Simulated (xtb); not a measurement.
# GFN-FF run of CH8OSi3 (SMILES O[SiH]1C[SiH2][SiH2]1)

Aim: the energy change on altering one bond length of CH8OSi3 at GFN-FF, from 2 runs. 

Program for the calculation: xtb 6.7.1.

1 further run of the same task is left out (set aside as unsound or not needed).

**1. The structure to begin with**

The species is CH8OSi3 (13 atoms), meant as a singlet with charge 0. SMILES: `O[SiH]1C[SiH2][SiH2]1`. Geometry: relaxed at GFN2-xTB. This is one conformer, not always the lowest.

Bond lengths: O1–Si2 1.637 Å, Si2–C3 1.925 Å, C3–Si4 1.932 Å, Si2–Si5 2.330 Å, Si4–Si5 2.341 Å, O1–H6 0.952 Å, Si2–H7 1.471 Å, C3–H8 1.089 Å, C3–H9 1.089 Å, Si4–H10 1.471 Å, Si4–H11 1.469 Å, Si5–H12 1.473 Å, Si5–H13 1.471 Å. Some angles: O1–Si2–C3 105.1°, O1–Si2–Si5 115.1°, C3–Si2–Si5 88.4°, Si2–C3–Si4 103.1°, C3–Si4–Si5 87.9°, Si2–Si5–Si4 80.6°, O1–Si2–H7 107.6°, C3–Si2–H7 114.4°, Si5–Si2–H7 123.8°, Si2–O1–H6 121.6°.

**2. Energy and forces at GFN-FF**

The input, .CHRG:

```
0
```

The input, .UHF:

```
0
```

The input, in.coord:

```
$coord angs
    -2.1423800     0.6689000     0.9119200  O
    -1.1405900     0.4793400    -0.3688000  Si
    -0.3891000    -1.2800500    -0.1594200  C
     1.4835700    -0.9222300     0.1532400  Si
     1.0001600     1.3557100    -0.0856200  Si
    -2.5866800     1.4939900     1.0801200  H
    -1.9422400     0.6557600    -1.5890100  H
    -0.8513200    -1.8206700     0.6653500  H
    -0.5436200    -1.9027400    -1.0397100  H
     2.3241100    -1.5973600    -0.8474000  H
     1.9247600    -1.4541700     1.4498800  H
     1.2594200     2.2552900     1.0512300  H
     1.6039100     2.0682400    -1.2217900  H
$end
```

The run is started by

```bash
$ xtb in.coord --gfnff --grad > out.txt 2> xtb.err
```

Log, shortened:

```text
* xtb version 6.7.1
[...]
         ::                     SUMMARY                     ::
         :::::::::::::::::::::::::::::::::::::::::::::::::::::
         :: total energy              -1.462927893935 Eh    ::
         :: gradient norm              0.048386599518 Eh/a0 ::
         ::.................................................::
         :: bond energy               -1.495224196608 Eh    ::
         :: angle energy               0.036002428735 Eh    ::
         :: torsion energy             0.000534297136 Eh    ::
         :: repulsion energy           0.073696564842 Eh    ::
         :: electrostat energy        -0.069760579229 Eh    ::
         :: dispersion energy         -0.007991987494 Eh    ::
         :: HB energy                 -0.000000012268 Eh    ::
         :: XB energy                  0.000000000000 Eh    ::
         :: bonded atm energy         -0.000184409050 Eh    ::
         :: external energy            0.000000000000 Eh    ::
         :: add. restraining           0.000000000000 Eh    ::
         :: total charge              -0.000000000000 e     ::
[...]
molecular dipole:
                 x           y           z       tot (Debye)
 q only:        0.429       0.178      -0.393       1.547
           -------------------------------------------------
          | TOTAL ENERGY               -1.462927893935 Eh   |
          | GRADIENT NORM               0.048386599518 Eh/α |
           -------------------------------------------------
########################################################################
[WARNING] Runtime exception occurred
-1- gfnff_setup: Could not read topology file.
########################################################################
[...]
```

Standard error:

```text
normal termination of xtb
```

Run time: 0.017 s. Hardware: 1 thread of Intel Xeon 6975P-C (Granite Rapids), shared host.

**3. The distorted shape, same level**

The input, in.coord:

```
$coord angs
    -2.2684890     0.7701920     1.0620490  O
    -1.2666990     0.5806320    -0.2186710  Si
    -0.5152090    -1.1787580    -0.0092910  C
     1.3574610    -0.8209380     0.3033690  Si
     0.8740510     1.4570020     0.0645090  Si
    -2.7127890     1.5952820     1.2302490  H
    -2.0683490     0.7570520    -1.4388810  H
    -0.9774290    -1.7193780     0.8154790  H
    -0.6697290    -1.8014480    -0.8895810  H
     2.3241100    -1.5973600    -0.8474000  H
     1.7986510    -1.3528780     1.6000090  H
     1.1333110     2.3565820     1.2013590  H
     1.4778010     2.1695320    -1.0716610  H
$end
```

The run is started by

```bash
$ xtb in.coord --gfnff --chrg 0 --grad --parallel 1 | tee xtb.out
```

Log, shortened:

```text
* xtb version 6.7.1
[...]
         ::                     SUMMARY                     ::
         :::::::::::::::::::::::::::::::::::::::::::::::::::::
         :: total energy              -1.448693999796 Eh    ::
         :: gradient norm              0.097014040004 Eh/a0 ::
         ::.................................................::
         :: bond energy               -1.476248764492 Eh    ::
         :: angle energy               0.033935635477 Eh    ::
         :: torsion energy             0.000524814764 Eh    ::
         :: repulsion energy           0.071114468488 Eh    ::
         :: electrostat energy        -0.069741776121 Eh    ::
         :: dispersion energy         -0.008093243840 Eh    ::
         :: HB energy                 -0.000000012286 Eh    ::
         :: XB energy                  0.000000000000 Eh    ::
         :: bonded atm energy         -0.000185121786 Eh    ::
         :: external energy            0.000000000000 Eh    ::
         :: add. restraining           0.000000000000 Eh    ::
         :: total charge               0.000000000000 e     ::
[...]
molecular dipole:
                 x           y           z       tot (Debye)
 q only:        0.428       0.178      -0.393       1.546
           -------------------------------------------------
          | TOTAL ENERGY               -1.448693999796 Eh   |
          | GRADIENT NORM               0.097014040004 Eh/α |
           -------------------------------------------------
########################################################################
[WARNING] Runtime exception occurred
-1- gfnff_setup: Could not read topology file.
########################################################################
[...]
```

Standard error:

```text
normal termination of xtb
```

Wall time 0.017 s (1 thread of Intel Xeon 6975P-C (Granite Rapids), shared host).

**4. Summary of results**

At GFN-FF:

| quantity | value |
| --- | --- |
| first shape: steric energy (arbitrary zero) | -1.46293 Eh |
| first shape: dipole moment (from atomic charges) | 1.55 D |
| first shape: dispersion energy | -20.98 kJ/mol |
| first shape: largest force on an atom | 1.387 eV/Å |
| distorted shape: steric energy (arbitrary zero) | -1.44869 Eh |
| distorted shape: dipole moment (from atomic charges) | 1.55 D |
| distorted shape: dispersion energy | -21.25 kJ/mol |
| distorted shape: largest force on an atom | 3.258 eV/Å |
| energy change with the Si4–H10 bond stretched from 1.471 to 1.692 Å | 0.387 eV |

What this shows: With the Si4–H10 bond stretched from 1.471 to 1.692 Å the energy rises by 0.39 eV (37.4 kJ/mol). The first shape isn't relaxed at this level, so the change isn't measured from a minimum. The largest force (first shape) is 1.39 eV/Å: the shape isn't a stationary point for this species at this level.
